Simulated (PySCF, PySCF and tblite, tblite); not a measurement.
# C₆H₆N₂S: conformers and averaged spectra

Aim: find the conformers of C₆H₆N₂S (`NC(=S)c1ccncc1`), weigh them, and average their properties.

Computed with tblite 0.8.0 (tight binding) and PySCF 2.14.0 (DFT, with response routines of our own); each step states its level. Atoms count from 0 throughout.

### Step 1. The molecule as given

15 atoms, charge 0, multiplicity 1; geometry from: MMFF94s geometry.

Bonds of the start (Å): C1–C3 1.48, C1–S2 1.66, C3–C4 1.40, C3–C8 1.39, C4–C5 1.39, C4–H11 1.09, C5–H12 1.08, C5–N6 1.35, C7–C8 1.38, C7–H13 1.08, C8–H14 1.09, N0–C1 1.39, N0–H10 1.00, N0–H9 1.02, N6–C7 1.36.

### Step 2. GFN2-xTB relaxation, conformer 1

The job: settings as JSON, then the geometry in Å.

```
{"job": {"xc": "GFN2-xTB", "basis": "xTB", "kind": "relax"}, "charge": 0, "multiplicity": 1}
N      2.468800    -0.561700     0.319400
C      1.628400     0.496000     0.005800
S      2.321600     1.921600    -0.501800
C      0.179600     0.255600     0.177400
C     -0.375800    -0.954700    -0.252200
C     -1.737000    -1.148100    -0.080200
N     -2.545200    -0.242100     0.506000
C     -1.977400     0.915100     0.929200
C     -0.634000     1.200500     0.788800
H      2.130000    -1.441000     0.701200
H      3.458800    -0.436500     0.218400
H      0.217400    -1.712500    -0.755200
H     -2.223600    -2.058000    -0.402300
H     -2.662300     1.616600     1.385600
H     -0.253800     2.157100     1.153400
```

Command:

```
$ OMP_NUM_THREADS=1 python ens_run.py task.json out
```

One launch serves the whole session.

Standard output:

```text
step      E/eV     max force
  0    -679.34494    1.693
  1    -679.43796    0.535
  2    -679.45596    0.297
  3    -679.46852    0.243
  4    -679.47383    0.210
  5    -679.47759    0.168
  6    -679.47940    0.137
  7    -679.48117    0.115
  8    -679.48272    0.122
  9    -679.48428    0.109
 10    -679.48552    0.088
 11    -679.48637    0.059
 12    -679.48690    0.055
 13    -679.48727    0.054
 14    -679.48760    0.049
 15    -679.48799    0.053
 16    -679.48846    0.052
 17    -679.48897    0.063
 18    -679.48950    0.055
 19    -679.49007    0.067
 20    -679.49070    0.073
 21    -679.49134    0.068
 22    -679.49188    0.066
 23    -679.49236    0.069
 24    -679.49286    0.065
 25    -679.49346    0.068
 26    -679.49410    0.062
 27    -679.49470    0.072
 28    -679.49516    0.061
 29    -679.49546    0.042
 30    -679.49568    0.041
 31    -679.49590    0.040
 32    -679.49621    0.059
 33    -679.49663    0.065
 34    -679.49709    0.058
 35    -679.49747    0.048
 36    -679.49779    0.050
 37    -679.49817    0.068
 38    -679.49866    0.070
 39    -679.49917    0.058
 40    -679.49958    0.051
 41    -679.49989    0.046
 42    -679.50016    0.047
 43    -679.50045    0.045
 44    -679.50073    0.033
 45    -679.50073    0.033
 46    -679.50081    0.025
 47    -679.50098    0.026
 48    -679.50104    0.026
 49    -679.50118    0.027
 50    -679.50127    0.027
 51    -679.50136    0.021
 52    -679.50144    0.020
 53    -679.50150    0.018
 54    -679.50155    0.019
 55    -679.50160    0.016
 56    -679.50166    0.020
 57    -679.50171    0.019
 58    -679.50175    0.017
 59    -679.50180    0.020
 60    -679.50185    0.018
 61    -679.50191    0.019
 62    -679.50196    0.020
 63    -679.50200    0.017
 64    -679.50203    0.015
 65    -679.50206    0.015
 66    -679.50209    0.013
 67    -679.50212    0.014
 68    -679.50215    0.012
 69    -679.50217    0.012
 70    -679.50219    0.013
 71    -679.50221    0.013
 72    -679.50224    0.013
 73    -679.50226    0.015
 74    -679.50229    0.011
 75    -679.50231    0.013
 76    -679.50233    0.015
 77    -679.50235    0.014
 78    -679.50237    0.011
 79    -679.50239    0.010
 80    -679.50240    0.009
 81    -679.50242    0.009
 82    -679.50243    0.011
 83    -679.50245    0.012
 84    -679.50247    0.010
 85    -679.50248    0.010
 86    -679.50250    0.012
 87    -679.50252    0.012
 88    -679.50253    0.008
 89    -679.50254    0.008
 90    -679.50255    0.010
 91    -679.50257    0.010
 92    -679.50258    0.010
 93    -679.50259    0.011
 94    -679.50260    0.011
 95    -679.50261    0.011
 96    -679.50263    0.009
 97    -679.50264    0.008
 98    -679.50265    0.009
 99    -679.50266    0.010
100    -679.50267    0.011
101    -679.50268    0.008
102    -679.50269    0.007
103    -679.50270    0.004
```

The energy fell by 0.158 eV, and the atoms moved 0.17 Å (root mean square).

### Step 3. Shieldings, conformer 1: KT2/pcSseg-1 in chloroform

The job: settings as JSON, then the geometry in Å.

```
{"job": {"xc": "KT2", "basis": "pcSseg-1", "solvent": "chloroform", "kind": "nmr", "pop": true}, "charge": 0, "multiplicity": 1}
N      2.481285    -0.577471     0.168506
C      1.645682     0.474270     0.118149
S      2.229797     1.994005    -0.117549
C      0.206013     0.219461     0.243449
C     -0.370315    -0.989360    -0.151100
C     -1.740738    -1.142461    -0.017564
N     -2.537039    -0.209424     0.472597
C     -1.994270     0.939075     0.840437
C     -0.640175     1.208442     0.743940
H      2.164339    -1.499682     0.416134
H      3.470634    -0.402893     0.100425
H      0.221902    -1.781334    -0.584424
H     -2.226788    -2.061517    -0.317943
H     -2.682027     1.677456     1.229899
H     -0.232713     2.159423     1.048475
```

Standard output:

```text
coarse grid: 13984 points
cycle   1  E = -748.9121765837  dE =  1.463e+00  |g| = 5.081e-01  |ddm| = 4.105e+00
cycle   2  E = -748.7885133491  dE =  1.237e-01  |g| = 8.344e-01  |ddm| = 1.771e+00
cycle   3  E = -748.9583450179  dE = -1.698e-01  |g| = 2.897e-01  |ddm| = 1.303e+00
cycle   4  E = -748.9817233471  dE = -2.338e-02  |g| = 5.777e-02  |ddm| = 4.113e-01
cycle   5  E = -748.9824197803  dE = -6.964e-04  |g| = 2.751e-02  |ddm| = 8.258e-02
cycle   6  E = -748.9826077956  dE = -1.880e-04  |g| = 5.732e-03  |ddm| = 3.227e-02
cycle   7  E = -748.9826132743  dE = -5.479e-06  |g| = 3.311e-03  |ddm| = 1.010e-02
cycle   8  E = -748.9826161211  dE = -2.847e-06  |g| = 5.132e-04  |ddm| = 3.389e-03
final grid: 133216 points
cycle   9  E = -748.9886660177  dE = -2.769e-04  |g| = 2.137e-02  |ddm| = 1.049e-01
cycle  10  E = -748.9881157663  dE =  5.503e-04  |g| = 4.676e-02  |ddm| = 8.406e-02
cycle  11  E = -748.9887606434  dE = -6.449e-04  |g| = 8.278e-03  |ddm| = 7.020e-02
cycle  12  E = -748.9887796207  dE = -1.898e-05  |g| = 2.054e-03  |ddm| = 1.014e-02
cycle  13  E = -748.9887807319  dE = -1.111e-06  |g| = 6.709e-04  |ddm| = 2.918e-03
cycle  14  E = -748.9887808356  dE = -1.037e-07  |g| = 1.642e-04  |ddm| = 7.897e-04
cycle  15  E = -748.9887808412  dE = -5.565e-09  |g| = 6.626e-05  |ddm| = 2.453e-04
cycle  16  E = -748.9887808420  dE = -8.358e-10  |g| = 2.617e-05  |ddm| = 7.678e-05
converged SCF energy = -748.9887808420

GIAO shielding tensors (ppm)
atom      isotropic    diamagn.    paramagn.     s11        s22        s33       span
  0 N      115.276     319.706    -204.431      1.112    149.060    195.654    194.542
  1 C       -4.636     251.848    -256.484   -129.228     -4.370    119.690    248.918
  2 S      223.274    1059.746    -836.472   -160.894    213.784    616.932    777.826
  3 C       49.595     260.937    -211.343    -39.574     23.743    164.615    204.189
  4 C       75.128     255.694    -180.567    -10.288     64.490    171.181    181.469
  5 C       41.080     251.405    -210.325    -55.905     36.297    142.847    198.753
  6 N      -67.467     333.462    -400.929   -352.781   -149.346    299.727    652.508
  7 C       40.812     251.611    -210.799    -56.396     36.977    141.853    198.249
  8 C       64.529     251.632    -187.103    -31.630     55.669    169.547    201.176
  9 H       24.366      33.285      -8.918     18.345     23.215     31.539     13.194
 10 H       24.095      29.271      -5.175     19.814     21.930     30.542     10.728
 11 H       24.450      34.401      -9.951     20.718     23.852     28.780      8.062
 12 H       22.901      29.364      -6.463     18.794     23.023     26.886      8.092
 13 H       22.837      28.527      -5.690     18.758     22.830     26.921      8.163
 14 H       23.546      32.593      -9.047     19.115     22.480     29.043      9.927
```

It took 25 s on 1 thread of Intel Xeon at 2.60GHz, shared host; peak memory 0.85 GiB.

Key values: HOMO -5.41 eV, LUMO -2.93 eV; dipole 5.03 D.

### Step 4. Single-point energy, conformer 1: PBE0/def2-SVP in chloroform

The job, as its differences from that of step 3:

```diff
@@ -1,2 +1,2 @@
-{"job": {"xc": "KT2", "basis": "pcSseg-1", "solvent": "chloroform", "kind": "nmr", "pop": true}, "charge": 0, "multiplicity": 1}
+{"job": {"xc": "PBE0", "basis": "def2-SVP", "solvent": "chloroform", "kind": "sp"}, "charge": 0, "multiplicity": 1}
 N      2.481285    -0.577471     0.168506
```

Standard output:

```text
coarse grid: 13984 points
cycle   1  E = -738.9205390050  dE =  1.648e+00  |g| = 4.156e-01  |ddm| = 4.654e+00
cycle   2  E = -738.8669911472  dE =  5.355e-02  |g| = 6.253e-01  |ddm| = 1.485e+00
cycle   3  E = -738.9693341363  dE = -1.023e-01  |g| = 1.154e-01  |ddm| = 9.296e-01
cycle   4  E = -738.9725320958  dE = -3.198e-03  |g| = 3.847e-02  |ddm| = 1.764e-01
cycle   5  E = -738.9728777464  dE = -3.457e-04  |g| = 1.322e-02  |ddm| = 5.449e-02
cycle   6  E = -738.9729227526  dE = -4.501e-05  |g| = 1.831e-03  |ddm| = 1.617e-02
cycle   7  E = -738.9729233903  dE = -6.377e-07  |g| = 8.308e-04  |ddm| = 2.774e-03
final grid: 133216 points
cycle   8  E = -739.0499035332  dE = -2.487e-05  |g| = 9.581e-03  |ddm| = 4.044e-02
cycle   9  E = -739.0498673493  dE =  3.618e-05  |g| = 1.502e-02  |ddm| = 3.175e-02
cycle  10  E = -739.0499283655  dE = -6.102e-05  |g| = 1.676e-03  |ddm| = 2.041e-02
cycle  11  E = -739.0499291150  dE = -7.495e-07  |g| = 2.658e-04  |ddm| = 2.211e-03
cycle  12  E = -739.0499291269  dE = -1.191e-08  |g| = 1.665e-04  |ddm| = 4.057e-04
cycle  13  E = -739.0499291332  dE = -6.272e-09  |g| = 3.547e-05  |ddm| = 1.978e-04
cycle  14  E = -739.0499291335  dE = -3.402e-10  |g| = 1.143e-05  |ddm| = 6.995e-05
converged SCF energy = -739.0499291335
```

Run time: 9.7 s. Hardware: 1 thread of Intel Xeon at 2.60GHz, shared host; peak memory 0.75 GiB.

This run: HOMO -6.31 eV, LUMO -2.00 eV; dipole 5.12 D.

### Step 5. The ensemble: properties at KT2/pcSseg-1 in chloroform

The job: settings as JSON, then the geometry in Å.

```
{"job": {"study": "conf", "smiles": "NC(=S)c1ccncc1", "search": {"seed": 6435, "n_embed": 90, "ff_keep": 18, "window": 3.0, "nmax": 10, "temps": [200, 250, 298.15, 350, 400], "t_ref": 298.15, "order": 0.001}, "level": {"nmr": {"xc": "KT2", "basis": "pcSseg-1", "solvent": "chloroform"}, "sp": {"xc": "PBE0", "basis": "def2-SVP", "solvent": "chloroform"}}, "kind": "conf"}, "charge": 0, "multiplicity": 1}
N      2.481285    -0.577471     0.168506
C      1.645682     0.474270     0.118149
S      2.229797     1.994005    -0.117549
C      0.206013     0.219461     0.243449
C     -0.370315    -0.989360    -0.151100
C     -1.740738    -1.142461    -0.017564
N     -2.537039    -0.209424     0.472597
C     -1.994270     0.939075     0.840437
C     -0.640175     1.208442     0.743940
H      2.164339    -1.499682     0.416134
H      3.470634    -0.402893     0.100425
H      0.221902    -1.781334    -0.584424
H     -2.226788    -2.061517    -0.317943
H     -2.682027     1.677456     1.229899
H     -0.232713     2.159423     1.048475
```

Standard output:

```text
conformer  sym    E(xTB)   E(DFT)   G(298.15 K)  weight  dipole/D
    1     C1      0.000    0.000    0.000   1.0000    5.115

mean shielding (ppm) by class
class atoms           200 K      250 K   298.15 K      350 K      400 K
  0 N  0            115.275    115.275    115.275    115.275    115.275
  1 C  1             -4.636     -4.636     -4.636     -4.636     -4.636
  2 S  2            223.274    223.274    223.274    223.274    223.274
  3 C  3             49.595     49.595     49.595     49.595     49.595
  4 C  4,8           69.828     69.828     69.828     69.828     69.828
  5 C  5,7           40.946     40.946     40.946     40.946     40.946
  6 N  6            -67.467    -67.467    -67.467    -67.467    -67.467
  7 H  9,10          24.231     24.231     24.231     24.231     24.231
  8 H  11,14         23.998     23.998     23.998     23.998     23.998
  9 H  12,13         22.869     22.869     22.869     22.869     22.869
```

The search (ETKDG and KDG, MMFF94s, GFN2-xTB) embedded 90 structures, kept 1 distinct ones after the force field and 1 after xTB; 1 was carried on (window 3.0 kcal/mol at the search's own energies). Energies: PBE0/def2-SVP in chloroform with D3(BJ).

The conformers at 298 K:

| no. | group | mirror pair | ΔE xTB | ΔE DFT | ΔG | weight (%) | μ (D) | H9–N0–C1–S2 (°) | S2–C1–C3–C4 (°) | A, B, C (GHz) |
| --- | --- | --- | --- | --- | --- | --- | --- | --- | --- | --- |
| 1 | C1 | yes | 0.00 | 0.00 | 0.00 | 100.0 | 5.12 | 173 | 150 | 3.21, 0.95, 0.75 |

Energies in kcal/mol. ΔG holds xTB vibrations and rotation, symmetry numbers and mirror pairs.

Shifts against references run at the same level (13C TMS 186.2, 1H TMS 31.60 ppm of shielding), by class of atoms, at 298 K:

| atoms | environment | average |
| --- | --- | --- |
| C1 | thiocarbonyl carbon | 190.8 |
| C5, C7 | aromatic CH next to a ring nitrogen | 145.3 |
| C3 | substituted aromatic carbon | 136.6 |
| C4, C8 | aromatic CH | 116.4 |
| H12, H13 | hydrogen on an aromatic CH next to a ring nitrogen | 8.73 |
| H11, H14 | hydrogen on an aromatic CH | 7.61 |
| H9, H10 | hydrogen on a thioamide-type nitrogen | 7.37 |
| N6 | pyridine-type ring nitrogen | -67.5 (σ) |
| N0 | thioamide-type nitrogen | 115.3 (σ) |
| S2 | thione sulfur | 223 (σ) |

Effective distances for nuclear Overhauser effects, ⟨r⁻⁶⟩^(−1/6) over all pairs of two classes (Å): H9···H11 2.74; H11···H12 2.79.

### Step 6. Shieldings, conformer 1: B97-D/pcSseg-1 in cyclohexane

The job, as its differences from that of step 4:

```diff
@@ -1,2 +1,2 @@
-{"job": {"xc": "PBE0", "basis": "def2-SVP", "solvent": "chloroform", "kind": "sp"}, "charge": 0, "multiplicity": 1}
+{"job": {"xc": "B97-D", "basis": "pcSseg-1", "solvent": "cyclohexane", "kind": "nmr", "pop": false}, "charge": 0, "multiplicity": 1}
 N      2.481285    -0.577471     0.168506
```

Standard output:

```text
coarse grid: 13984 points
cycle   1  E = -739.5215708326  dE =  1.402e+00  |g| = 5.205e-01  |ddm| = 4.091e+00
cycle   2  E = -739.3406465982  dE =  1.809e-01  |g| = 9.476e-01  |ddm| = 1.956e+00
cycle   3  E = -739.5662107703  dE = -2.256e-01  |g| = 3.464e-01  |ddm| = 1.493e+00
cycle   4  E = -739.5990400104  dE = -3.283e-02  |g| = 7.389e-02  |ddm| = 4.849e-01
cycle   5  E = -739.6002364485  dE = -1.196e-03  |g| = 3.551e-02  |ddm| = 1.064e-01
cycle   6  E = -739.6005417178  dE = -3.053e-04  |g| = 7.009e-03  |ddm| = 3.928e-02
cycle   7  E = -739.6005483887  dE = -6.671e-06  |g| = 4.610e-03  |ddm| = 1.305e-02
cycle   8  E = -739.6005540199  dE = -5.631e-06  |g| = 7.859e-04  |ddm| = 4.884e-03
final grid: 133216 points
cycle   9  E = -739.6443615685  dE = -1.033e-04  |g| = 1.480e-02  |ddm| = 6.546e-02
cycle  10  E = -739.6440263073  dE =  3.353e-04  |g| = 3.579e-02  |ddm| = 5.929e-02
cycle  11  E = -739.6444031138  dE = -3.768e-04  |g| = 5.949e-03  |ddm| = 5.163e-02
cycle  12  E = -739.6444130258  dE = -9.912e-06  |g| = 1.705e-03  |ddm| = 7.658e-03
cycle  13  E = -739.6444138175  dE = -7.917e-07  |g| = 5.897e-04  |ddm| = 2.456e-03
cycle  14  E = -739.6444139048  dE = -8.737e-08  |g| = 1.254e-04  |ddm| = 6.741e-04
cycle  15  E = -739.6444139084  dE = -3.610e-09  |g| = 4.520e-05  |ddm| = 1.823e-04
cycle  16  E = -739.6444139088  dE = -3.463e-10  |g| = 2.019e-05  |ddm| = 5.090e-05
converged SCF energy = -739.6444139088

GIAO shielding tensors (ppm)
atom      isotropic    diamagn.    paramagn.     s11        s22        s33       span
  0 N      116.540     318.898    -202.358      5.411    144.425    199.785    194.374
  1 C      -14.070     251.874    -265.943   -149.113    -10.096    116.999    266.113
  2 S      115.282    1058.504    -943.221   -379.440    130.791    594.497    973.937
  3 C       42.060     259.746    -217.686    -50.652     15.136    161.698    212.350
  4 C       68.562     255.776    -187.214    -19.429     58.248    166.867    186.296
  5 C       32.590     250.780    -218.190    -68.771     27.856    138.685    207.457
  6 N      -86.423     332.439    -418.862   -395.597   -162.592    298.921    694.517
  7 C       32.124     250.921    -218.798    -69.443     27.756    138.058    207.501
  8 C       56.396     251.733    -195.336    -42.910     46.340    165.759    208.669
  9 H       24.868      33.616      -8.748     18.989     23.923     31.691     12.702
 10 H       24.559      29.561      -5.002     20.253     22.474     30.949     10.696
 11 H       24.800      34.818     -10.018     21.254     23.765     29.381      8.127
 12 H       23.009      29.584      -6.575     19.084     22.697     27.247      8.163
 13 H       22.949      28.738      -5.789     19.075     22.518     27.253      8.178
 14 H       23.714      32.748      -9.034     19.385     22.356     29.400     10.015
```

Run time: 22 s. Hardware: 1 thread of Intel Xeon at 2.60GHz, shared host; peak memory 0.83 GiB.

In short: HOMO -5.19 eV, LUMO -2.85 eV; dipole 4.49 D.

### Step 7. Boltzmann average: properties at B97-D/pcSseg-1 in cyclohexane

The job: settings as JSON, then the geometry in Å.

```
{"job": {"study": "conf", "smiles": "NC(=S)c1ccncc1", "search": {"seed": 6435, "n_embed": 90, "ff_keep": 18, "window": 3.0, "nmax": 10, "temps": [200, 250, 298.15, 350, 400], "t_ref": 298.15, "order": 0.001}, "level": {"nmr": {"xc": "B97-D", "basis": "pcSseg-1", "solvent": "cyclohexane"}, "change": "B97-D/pcSseg-1; solvent cyclohexane", "top": 4}, "kind": "conf"}, "charge": 0, "multiplicity": 1}
N      2.481285    -0.577471     0.168506
C      1.645682     0.474270     0.118149
S      2.229797     1.994005    -0.117549
C      0.206013     0.219461     0.243449
C     -0.370315    -0.989360    -0.151100
C     -1.740738    -1.142461    -0.017564
N     -2.537039    -0.209424     0.472597
C     -1.994270     0.939075     0.840437
C     -0.640175     1.208442     0.743940
H      2.164339    -1.499682     0.416134
H      3.470634    -0.402893     0.100425
H      0.221902    -1.781334    -0.584424
H     -2.226788    -2.061517    -0.317943
H     -2.682027     1.677456     1.229899
H     -0.232713     2.159423     1.048475
```

Standard output:

```text
conformer  sym    E(xTB)   E(DFT)   G(298.15 K)  weight  dipole/D
    1     C1      0.000    0.000    0.000   1.0000    4.488

mean shielding (ppm) by class
class atoms           200 K      250 K   298.15 K      350 K      400 K
  0 N  0             116.54     116.54     116.54     116.54     116.54
  1 C  1             -14.07     -14.07     -14.07     -14.07     -14.07
  2 S  2            115.282    115.282    115.282    115.282    115.282
  3 C  3              42.06      42.06      42.06      42.06      42.06
  4 C  4,8           62.479     62.479     62.479     62.479     62.479
  5 C  5,7           32.357     32.357     32.357     32.357     32.357
  6 N  6            -86.423    -86.423    -86.423    -86.423    -86.423
  7 H  9,10          24.713     24.713     24.713     24.713     24.713
  8 H  11,14         24.257     24.257     24.257     24.257     24.257
  9 H  12,13         22.979     22.979     22.979     22.979     22.979
```

Against the first level, at 298 K (shieldings, ppm; largest changes first):

| atoms | KT2/pcSseg-1 in chloroform | B97-D/pcSseg-1 in cyclohexane | change |
| --- | --- | --- | --- |
| S2 | 223 | 115 | -108 |
| N6 | -67.5 | -86.4 | -19.0 |
| C1 | -4.6 | -14.1 | -9.4 |
| C5, C7 | 40.9 | 32.4 | -8.6 |
| C3 | 49.6 | 42.1 | -7.5 |
| C4, C8 | 69.8 | 62.5 | -7.3 |
| N0 | 115.3 | 116.5 | +1.3 |
| H9, H10 | 24.23 | 24.71 | +0.48 |
| H11, H14 | 24.00 | 24.26 | +0.26 |
| H12, H13 | 22.87 | 22.98 | +0.11 |

Weights: from PBE0/def2-SVP in chloroform energies 1: 100 %; from B97-D/pcSseg-1 in cyclohexane energies 1: 100 % (with a dispersion term where the level has one and the same thermal terms, so they don't follow from the SCF energies alone).

### Step 8. Summary of results

```
                                        quantity                                                 value
                                      conformers  1; the first in weight is no. 1 (C1), 100 % at 298 K
                         root-mean-square dipole                                                5.12 D
averaged 13C shifts (KT2/pcSseg-1 in chloroform)                        190.8, 145.3, 136.6, 116.4 ppm
 averaged 1H shifts (KT2/pcSseg-1 in chloroform)                                  8.73, 7.61, 7.37 ppm
```

What this shows: The search found one conformer in the window, so the averages are its own values. Where an open-chain amide-type bond turns slowly on the NMR time scale, such averages don't hold. Protons on O, N, S or Se exchange and bind to solvent, so their values hold for the lone molecule only. Going from KT2/pcSseg-1 in chloroform to B97-D/pcSseg-1 in cyclohexane moves S2 most, by 108 ppm of raw shielding.
